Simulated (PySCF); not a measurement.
# CsBr: NMR shieldings, spin-spin couplings, relativistic core levels, part 2 of 2

PySCF 2.14.0. Atoms count from 0. Earlier steps stand in the parts before.

## 6. NMR shieldings: PBE0/pcJ-1 Br:dyall-v2z Cs:dyall-v2z, non-relativistic

Job settings and geometry (Å):

```
{"job": {"kind": "hnmr", "xc": "PBE0", "basis": {"default": "pcJ-1", "Br": "dyall-v2z", "Cs": "dyall-v2z"}, "rel": "nr"}, "charge": 0, "multiplicity": 1}
Br     1.575668    -0.058281     0.015839
Cs    -1.556428     0.028279    -0.028059
```

Method: PBE0/pcJ-1 Br:dyall-v2z Cs:dyall-v2z GIAO NMR shielding, non-relativistic, Gaussian nuclei, gas phase.

Standard output:

```text
non-relativistic SCF
coarse grid: 16200 points
cycle   1  E = -10129.8080806062  dE = -3.297e+02  |g| = 1.003e+01  |ddm| = 2.918e+00
cycle   2  E = -10129.9880284980  dE = -1.799e-01  |g| = 2.561e+00  |ddm| = 1.499e+00
cycle   3  E = -10130.0927987117  dE = -1.048e-01  |g| = 8.848e-01  |ddm| = 1.223e+00
cycle   4  E = -10130.1270232043  dE = -3.422e-02  |g| = 1.271e-01  |ddm| = 5.577e-01
cycle   5  E = -10130.1283550641  dE = -1.332e-03  |g| = 4.025e-02  |ddm| = 1.035e-01
cycle   6  E = -10130.1284264192  dE = -7.136e-05  |g| = 2.525e-03  |ddm| = 1.726e-02
cycle   7  E = -10130.1284270214  dE = -6.022e-07  |g| = 7.263e-04  |ddm| = 3.279e-03
final grid: 28488 points
cycle   8  E = -10130.1286486854  dE = -6.982e-07  |g| = 2.118e-03  |ddm| = 2.096e-03
cycle   9  E = -10130.1286486868  dE = -1.346e-09  |g| = 1.039e-03  |ddm| = 1.173e-03
cycle  10  E = -10130.1286487435  dE = -5.679e-08  |g| = 5.520e-04  |ddm| = 8.317e-04
cycle  11  E = -10130.1286487608  dE = -1.730e-08  |g| = 5.916e-05  |ddm| = 2.510e-04
cycle  12  E = -10130.1286487611  dE = -2.910e-10  |g| = 3.034e-06  |ddm| = 3.876e-05
converged SCF energy = -10130.1286487611
check of the scalar solution
cycle   1  E = -10130.1286487611  dE = -1.013e+04  |FDS-SDF| = 3.034e-06
cycle   2  E = -10130.1286487612  dE = -6.366e-11  |FDS-SDF| = 3.452e-06
converged, E = -10130.1286487612

Field gradients (au) and densities at the nuclei (bohr^-3)
atom        Vxx        Vyy        Vzz        centre      nuclear mean
  0 Br    -0.2383    -0.2388     0.4770      29274.814      29250.987
  1 Cs     0.4738     0.4739    -0.9477     116552.272     116103.527

Core orbital energies (eV)
atom   shell        mean    spread
  0 Br 1s       -13144.520   0.000
  0 Br 2s        -1700.022   0.000
  0 Br 3s         -234.827   0.000
  0 Br 4s          -17.545   0.000
  0 Br 2p        -1530.481   0.007
  0 Br 3p         -175.061   0.033
  0 Br 3d          -68.581   0.037
  1 Cs 1s       -34331.085   0.000
  1 Cs 2s        -5268.866   0.000
  1 Cs 3s        -1104.574   0.000
  1 Cs 4s         -211.808   0.000
  1 Cs 5s          -26.997   0.000
  1 Cs 2p        -4962.371   0.004
  1 Cs 3p         -973.727   0.004
  1 Cs 4p         -164.046   0.036
  1 Cs 5p          -14.968   0.082
  1 Cs 3d         -731.025   0.004
  1 Cs 4d          -81.096   0.044

Shielding tensors (ppm)
atom      isotropic    diamagn.    paramagn.     s11        s22        s33       span
  0 Br     2350.19     3125.58     -775.39    1959.49    1959.50    3131.60    1172.11
  1 Cs     5489.82     5779.09     -289.28    5343.65    5343.65    5782.15     438.50
```

Wall time 24 s (1 thread of Arm Neoverse V2, shared host); peak memory 0.9 GiB.

## 7. Spin-spin couplings: PBE0/pcJ-1 Br:dyall-v2z Cs:dyall-v2z, non-relativistic

Job settings and geometry (Å):

```
{"job": {"kind": "hj", "xc": "PBE0", "basis": {"default": "pcJ-1", "Br": "dyall-v2z", "Cs": "dyall-v2z"}, "rel": "nr", "atoms": [1, 0]}, "charge": 0, "multiplicity": 1}
Br     1.575668    -0.058281     0.015839
Cs    -1.556428     0.028279    -0.028059
```

Method: PBE0/pcJ-1 Br:dyall-v2z Cs:dyall-v2z indirect spin-spin coupling, non-relativistic, Gaussian nuclei, gas phase.

Standard output:

```text
non-relativistic SCF
coarse grid: 16200 points
cycle   1  E = -10129.8080806062  dE = -3.297e+02  |g| = 1.003e+01  |ddm| = 2.918e+00
cycle   2  E = -10129.9880284980  dE = -1.799e-01  |g| = 2.561e+00  |ddm| = 1.499e+00
cycle   3  E = -10130.0927987117  dE = -1.048e-01  |g| = 8.848e-01  |ddm| = 1.223e+00
cycle   4  E = -10130.1270232043  dE = -3.422e-02  |g| = 1.271e-01  |ddm| = 5.577e-01
cycle   5  E = -10130.1283550641  dE = -1.332e-03  |g| = 4.025e-02  |ddm| = 1.035e-01
cycle   6  E = -10130.1284264192  dE = -7.136e-05  |g| = 2.525e-03  |ddm| = 1.726e-02
cycle   7  E = -10130.1284270214  dE = -6.022e-07  |g| = 7.263e-04  |ddm| = 3.279e-03
final grid: 28488 points
cycle   8  E = -10130.1286486854  dE = -6.982e-07  |g| = 2.118e-03  |ddm| = 2.096e-03
cycle   9  E = -10130.1286486868  dE = -1.346e-09  |g| = 1.039e-03  |ddm| = 1.173e-03
cycle  10  E = -10130.1286487435  dE = -5.679e-08  |g| = 5.520e-04  |ddm| = 8.317e-04
cycle  11  E = -10130.1286487608  dE = -1.730e-08  |g| = 5.916e-05  |ddm| = 2.510e-04
cycle  12  E = -10130.1286487611  dE = -2.910e-10  |g| = 3.034e-06  |ddm| = 3.876e-05
converged SCF energy = -10130.1286487611
two-component SCF
cycle   1  E = -10130.1286487610  dE = -1.013e+04  |FDS-SDF| = 3.034e-06
cycle   2  E = -10130.1286487611  dE = -9.641e-11  |FDS-SDF| = 3.452e-06
converged, E = -10130.1286487611

Indirect spin-spin couplings
  i        j     bonds      J/Hz   K/1e19 T2/J   anisotropy/Hz
  1 133Cs   0  79Br   1       95.91      240.48       466.9
```

It took 84 s on 1 thread of Arm Neoverse V2, shared host; peak memory 0.65 GiB.

## 8. NMR shieldings: PBE0/pcJ-1 Br:dyall-v2z Cs:dyall-v2z, spin-free

Job settings and geometry (Å):

```
{"job": {"kind": "hnmr", "xc": "PBE0", "basis": {"default": "pcJ-1", "Br": "dyall-v2z", "Cs": "dyall-v2z"}, "rel": "sf"}, "charge": 0, "multiplicity": 1}
Br     1.575668    -0.058281     0.015839
Cs    -1.556428     0.028279    -0.028059
```

Method: PBE0/pcJ-1 Br:dyall-v2z Cs:dyall-v2z GIAO NMR shielding, spin-free X2C, Gaussian nuclei, gas phase.

Standard output:

```text
spin-free SCF
coarse grid: 16200 points
cycle   1  E = -10391.9024536791  dE = -5.043e-01  |g| = 4.200e-01  |ddm| = 1.263e+00
cycle   2  E = -10391.8935646444  dE =  8.889e-03  |g| = 4.590e-01  |ddm| = 1.228e+00
cycle   3  E = -10391.9447885188  dE = -5.122e-02  |g| = 1.170e-01  |ddm| = 6.680e-01
cycle   4  E = -10391.9452400053  dE = -4.515e-04  |g| = 2.643e-02  |ddm| = 4.151e-02
cycle   5  E = -10391.9454341032  dE = -1.941e-04  |g| = 2.847e-03  |ddm| = 3.525e-02
cycle   6  E = -10391.9454358691  dE = -1.766e-06  |g| = 8.468e-04  |ddm| = 4.491e-03
final grid: 28488 points
cycle   7  E = -10391.9446659610  dE = -4.650e-05  |g| = 7.678e-03  |ddm| = 2.369e-03
cycle   8  E = -10391.9446659729  dE = -1.192e-08  |g| = 1.172e-03  |ddm| = 1.480e-03
cycle   9  E = -10391.9446659896  dE = -1.666e-08  |g| = 1.075e-03  |ddm| = 1.406e-03
cycle  10  E = -10391.9446660779  dE = -8.835e-08  |g| = 1.147e-04  |ddm| = 6.801e-04
cycle  11  E = -10391.9446660785  dE = -6.003e-10  |g| = 4.073e-06  |ddm| = 4.671e-05
converged SCF energy = -10391.9446660785
check of the scalar solution
cycle   1  E = -10391.9446660785  dE = -1.039e+04  |FDS-SDF| = 4.073e-06
cycle   2  E = -10391.9446660785  dE = -3.092e-11  |FDS-SDF| = 3.604e-06
converged, E = -10391.9446660785

Field gradients (au) and densities at the nuclei (bohr^-3)
atom        Vxx        Vyy        Vzz        centre      nuclear mean
  0 Br    -0.3053    -0.3059     0.6112      40812.782      40753.031
  1 Cs     0.5319     0.5319    -1.0639     293774.130     282606.816
without picture change
  0 Br                           0.6307                     66239.473
  1 Cs                          -1.1163                    653944.075

Core orbital energies (eV)
atom   shell        mean    spread
  0 Br 1s       -13361.014   0.000
  0 Br 2s        -1750.201   0.000
  0 Br 3s         -243.170   0.000
  0 Br 4s          -18.190   0.000
  0 Br 2p        -1541.959   0.009
  0 Br 3p         -176.792   0.037
  0 Br 3d          -66.877   0.043
  1 Cs 1s       -35831.518   0.000
  1 Cs 2s        -5646.922   0.000
  1 Cs 3s        -1185.504   0.000
  1 Cs 4s         -228.616   0.000
  1 Cs 5s          -29.117   0.000
  1 Cs 2p        -5068.534   0.003
  1 Cs 3p         -997.677   0.005
  1 Cs 4p         -167.753   0.039
  1 Cs 5p          -15.012   0.096
  1 Cs 3d         -719.776   0.004
  1 Cs 4d          -77.921   0.050

Shielding tensors (ppm)
atom      isotropic    diamagn.    paramagn.     s11        s22        s33       span
  0 Br     2516.25     3139.42     -623.17    2183.48    2183.48    3181.81     998.33
  1 Cs     5731.80     5842.09     -110.29    5587.40    5587.40    6020.61     433.21
```

Run time: 26 s. Hardware: 1 thread of Arm Neoverse V2, shared host; peak memory 0.94 GiB.

## 9. Spin-spin couplings: PBE0/pcJ-1 Br:dyall-v2z Cs:dyall-v2z, spin-free

Job settings and geometry (Å):

```
{"job": {"kind": "hj", "xc": "PBE0", "basis": {"default": "pcJ-1", "Br": "dyall-v2z", "Cs": "dyall-v2z"}, "rel": "sf", "atoms": [1, 0]}, "charge": 0, "multiplicity": 1}
Br     1.575668    -0.058281     0.015839
Cs    -1.556428     0.028279    -0.028059
```

With the program's defaults for keys left out, this is: PBE0/pcJ-1 Br:dyall-v2z Cs:dyall-v2z indirect spin-spin coupling, X2C without spin-orbit coupling, Gaussian nuclei, gas phase.

Standard output:

```text
spin-free SCF
coarse grid: 16200 points
cycle   1  E = -10391.9024536791  dE = -5.043e-01  |g| = 4.200e-01  |ddm| = 1.263e+00
cycle   2  E = -10391.8935646444  dE =  8.889e-03  |g| = 4.590e-01  |ddm| = 1.228e+00
cycle   3  E = -10391.9447885188  dE = -5.122e-02  |g| = 1.170e-01  |ddm| = 6.680e-01
cycle   4  E = -10391.9452400053  dE = -4.515e-04  |g| = 2.643e-02  |ddm| = 4.151e-02
cycle   5  E = -10391.9454341032  dE = -1.941e-04  |g| = 2.847e-03  |ddm| = 3.525e-02
cycle   6  E = -10391.9454358691  dE = -1.766e-06  |g| = 8.468e-04  |ddm| = 4.491e-03
final grid: 28488 points
cycle   7  E = -10391.9446659610  dE = -4.650e-05  |g| = 7.678e-03  |ddm| = 2.369e-03
cycle   8  E = -10391.9446659729  dE = -1.192e-08  |g| = 1.172e-03  |ddm| = 1.480e-03
cycle   9  E = -10391.9446659896  dE = -1.666e-08  |g| = 1.075e-03  |ddm| = 1.406e-03
cycle  10  E = -10391.9446660779  dE = -8.835e-08  |g| = 1.147e-04  |ddm| = 6.801e-04
cycle  11  E = -10391.9446660785  dE = -6.003e-10  |g| = 4.073e-06  |ddm| = 4.671e-05
converged SCF energy = -10391.9446660785
two-component SCF
cycle   1  E = -10391.9446660775  dE = -1.039e+04  |FDS-SDF| = 4.073e-06
cycle   2  E = -10391.9446660774  dE =  2.728e-11  |FDS-SDF| = 3.604e-06
converged, E = -10391.9446660774

Indirect spin-spin couplings
  i        j     bonds      J/Hz   K/1e19 T2/J   anisotropy/Hz
  1 133Cs   0  79Br   1      101.74      255.08       746.2
```

It took 1.7 min on 1 thread of Arm Neoverse V2, shared host; peak memory 0.72 GiB.

## 10. NMR shieldings: GIAO PBE0/pcJ-1 Br:def2-TZVP Cs:def2-TZVP (core potentials), core potentials from Rb on, else non-relativistic

Job settings and geometry (Å):

```
{"job": {"kind": "hnmr", "xc": "PBE0", "basis": {"default": "pcJ-1", "Br": "def2-TZVP", "Cs": "def2-TZVP"}, "rel": "ecp", "pop": false}, "charge": 0, "multiplicity": 1}
Br     1.575668    -0.058281     0.015839
Cs    -1.556428     0.028279    -0.028059
```

With the program's defaults for keys left out, this is: GIAO PBE0/pcJ-1 Br:def2-TZVP Cs:def2-TZVP NMR shielding, scalar-relativistic core potentials on the heavy atoms, no spin-orbit coupling, gas phase.

Standard output:

```text
coarse grid: 16200 points
cycle   1  E = -2594.0506262749  dE = -4.428e+00  |g| = 3.723e-01  |ddm| = 1.986e+00
cycle   2  E = -2594.0724023131  dE = -2.178e-02  |g| = 2.810e-01  |ddm| = 1.138e+00
cycle   3  E = -2594.0990701893  dE = -2.667e-02  |g| = 1.008e-01  |ddm| = 4.743e-01
cycle   4  E = -2594.1003184700  dE = -1.248e-03  |g| = 8.274e-03  |ddm| = 7.596e-02
cycle   5  E = -2594.1003290096  dE = -1.054e-05  |g| = 3.124e-03  |ddm| = 1.253e-02
cycle   6  E = -2594.1003316046  dE = -2.595e-06  |g| = 6.294e-04  |ddm| = 3.492e-03
final grid: 28488 points
cycle   7  E = -2594.1004796505  dE = -2.107e-07  |g| = 8.056e-04  |ddm| = 2.262e-03
cycle   8  E = -2594.1004796257  dE =  2.484e-08  |g| = 9.671e-04  |ddm| = 1.734e-03
cycle   9  E = -2594.1004798085  dE = -1.828e-07  |g| = 4.474e-05  |ddm| = 8.449e-04
cycle  10  E = -2594.1004798092  dE = -6.721e-10  |g| = 6.093e-06  |ddm| = 5.769e-05
converged SCF energy = -2594.1004798092

GIAO shielding tensors (ppm)
atom      isotropic    diamagn.    paramagn.     s11        s22        s33       span
  0 Br    2514.088    3124.548    -610.460   2206.709   2206.719   3128.837    922.129
  1 Cs         nan         nan         nan        nan        nan        nan        nan
```

It took 1.8 s on 1 thread of Arm Neoverse V2, shared host; peak memory 0.72 GiB.

An atom whose core is replaced by a potential has no meaningful shielding, so its row holds no numbers.

## 11. Shieldings side by side

| run | Cs1 | Br0 | time |
| --- | --- | --- | --- |
| step 3, PBE0/pcJ-1 Br:dyall-v2z Cs:dyall-v2z, spin–orbit | 6860.6 | 2785.1 | 93 s |
| step 6, PBE0/pcJ-1 Br:dyall-v2z Cs:dyall-v2z, non-relativistic | 5489.8 | 2350.2 | 24 s |
| step 8, PBE0/pcJ-1 Br:dyall-v2z Cs:dyall-v2z, spin-free | 5731.8 | 2516.3 | 26 s |
| step 10, GIAO PBE0/pcJ-1 Br:def2-TZVP Cs:def2-TZVP (core potentials), core potentials from Rb on, else non-relativistic | – | 2514.1 | 1.8 s |

## 12. Summary of results

The summary covers parts 1 to 2.

| quantity | value |
| --- | --- |
| point group | Cinfv |
| rotational constants (main isotopes) | 1.04, 1.04 GHz |
| energy from spin-orbit coupling (step 3, PBE0/pcJ-1 Br:dyall-v2z Cs:dyall-v2z, spin–orbit) | -1.6618 Eh |
| shieldings (step 3, PBE0/pcJ-1 Br:dyall-v2z Cs:dyall-v2z, spin–orbit) | Br0 2785.1, Cs1 6860.6 ppm |
| energy from spin-orbit coupling (step 4, PBE0/pcJ-1 Br:dyall-v2z Cs:dyall-v2z, spin–orbit) | -1.6618 Eh |
| largest reduced coupling (step 4, PBE0/pcJ-1 Br:dyall-v2z Cs:dyall-v2z, spin–orbit) | Cs1–Br0: J = 122.9 Hz, K = 308·10¹⁹ T²/J |
| Cs1 3d5/2 binding energy (step 5, PBE0/pcJ-1 Br:dyall-v2z Cs:dyall-v2z, spin–orbit) | 728.6 eV, 3d3/2 742.8 eV |
| Br0 3d5/2 binding energy (step 5, PBE0/pcJ-1 Br:dyall-v2z Cs:dyall-v2z, spin–orbit) | 72.0 eV, 3d3/2 73.1 eV |
| energy from spin-orbit coupling (step 5, PBE0/pcJ-1 Br:dyall-v2z Cs:dyall-v2z, spin–orbit) | -1.6618 Eh |
| shieldings (step 6, PBE0/pcJ-1 Br:dyall-v2z Cs:dyall-v2z, non-relativistic) | Br0 2350.2, Cs1 5489.8 ppm |
| largest reduced coupling (step 7, PBE0/pcJ-1 Br:dyall-v2z Cs:dyall-v2z, non-relativistic) | Cs1–Br0: J = 95.9 Hz, K = 240·10¹⁹ T²/J |
| shieldings (step 8, PBE0/pcJ-1 Br:dyall-v2z Cs:dyall-v2z, spin-free) | Br0 2516.3, Cs1 5731.8 ppm |
| largest reduced coupling (step 9, PBE0/pcJ-1 Br:dyall-v2z Cs:dyall-v2z, spin-free) | Cs1–Br0: J = 101.7 Hz, K = 255·10¹⁹ T²/J |
| shieldings (step 10, GIAO PBE0/pcJ-1 Br:def2-TZVP Cs:def2-TZVP (core potentials), core potentials from Rb on, else non-relativistic) | Br0 2514.1 ppm |

In words: The optimisation took 3 steps and gained 0.004 eV; among the close pairs (by a distance rule), Br0–Cs1 changed most, from 3.092 to 3.134 Å. In step 3, Br0 has the widest tensor, 992 ppm. Couplings to heavy atoms from non-relativistic runs lack large relativistic terms. The steps not marked spin–orbit leave spin-orbit coupling out. Cs1 moves most between the runs, by 1371 ppm; the labels say what changes from run to run.
